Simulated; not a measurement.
**AgAt (AgI-type): a single-point run**

The task is a single-point run on AgAt (AgI-type). The structure is shown as the input types it.

Computed with an electronic-structure code (DFT PBEsol, scalar-relativistic, plane waves, PAW, unless a step's input says otherwise).

### 1 The structure to begin with

It takes space group F-43m (No. 216, cubic). The conventional cell has a = 6.638 Å, b = 6.638 Å, c = 6.638 Å, α = 90.00°, β = 90.00°, γ = 90.00°. Ag (site symmetry -43m) is surrounded by 4 At at 2.87 Å. Around At (site symmetry -43m) lie 4 Ag at 2.87 Å.

Structure file:

```
CELL_PARAMETERS angstrom
0.00000 3.31887 3.31887
3.31887 0.00000 3.31887
3.31887 3.31887 0.00000
ATOMIC_POSITIONS crystal
Ag 0.00000 0.00000 0.00000
At 0.75000 0.75000 0.75000
```

### 2 The run

Input file input.yaml:

```yaml
crystal:
  lattice:
    - [0.0, 3.3188671917, 3.3188671917]
    - [3.3188671917, 0.0, 3.3188671917]
    - [3.3188671917, 3.3188671917, 0.0]
  atoms:
    - { symbol: Ag, position: [0.0, 0.0, 0.0] }
    - { symbol: At, position: [0.75, 0.75, 0.75] }
basis:
  ecutwfc: 600
  ecutrho_ratio: 5
kpoints:
  mp_grid: { grid: [8, 8, 8] }
hamiltonian:
  xc: pbesol
scf:
  occupations: { method: gaussian, width: 0.05 }
  mixing: { algorithm: broyden, beta: 0.95, ndim: 1, preconditioner: none }
  max_iter: 50
output:
  forces: true
  stress: true
```

Command:

```
$ dft run input.yaml --threads 4 --pin off --max-ram 4096MiB --backend cpu --events-out ev --progress --plain --runs-dir out
```

**Question.** How will this run end, and is anything wrong with its input?

The run converged and reported no error, with warnings (cutoff below recommended). Its log warns: «basis.ecutwfc = 600 eV is below the records' recommended 620 eV ...»

In the input, scf.mixing.algorithm is broyden; scf.mixing.beta is 0.95; scf.mixing.ndim is 1; scf.mixing.preconditioner is none. Such a setting often spoils a run (mixing too aggressive). It still converged here, which does not make the setting sound. Several mixing settings were changed at once, so this run can't tell how much each is to blame.

To check: delete scf.mixing.algorithm, scf.mixing.beta, scf.mixing.ndim and scf.mixing.preconditioner (the default then holds).

Time and hardware: the run behind this (2 atoms in its input) took 4.5 s of wall time on 4 threads (processor not recorded). The program was a development build.
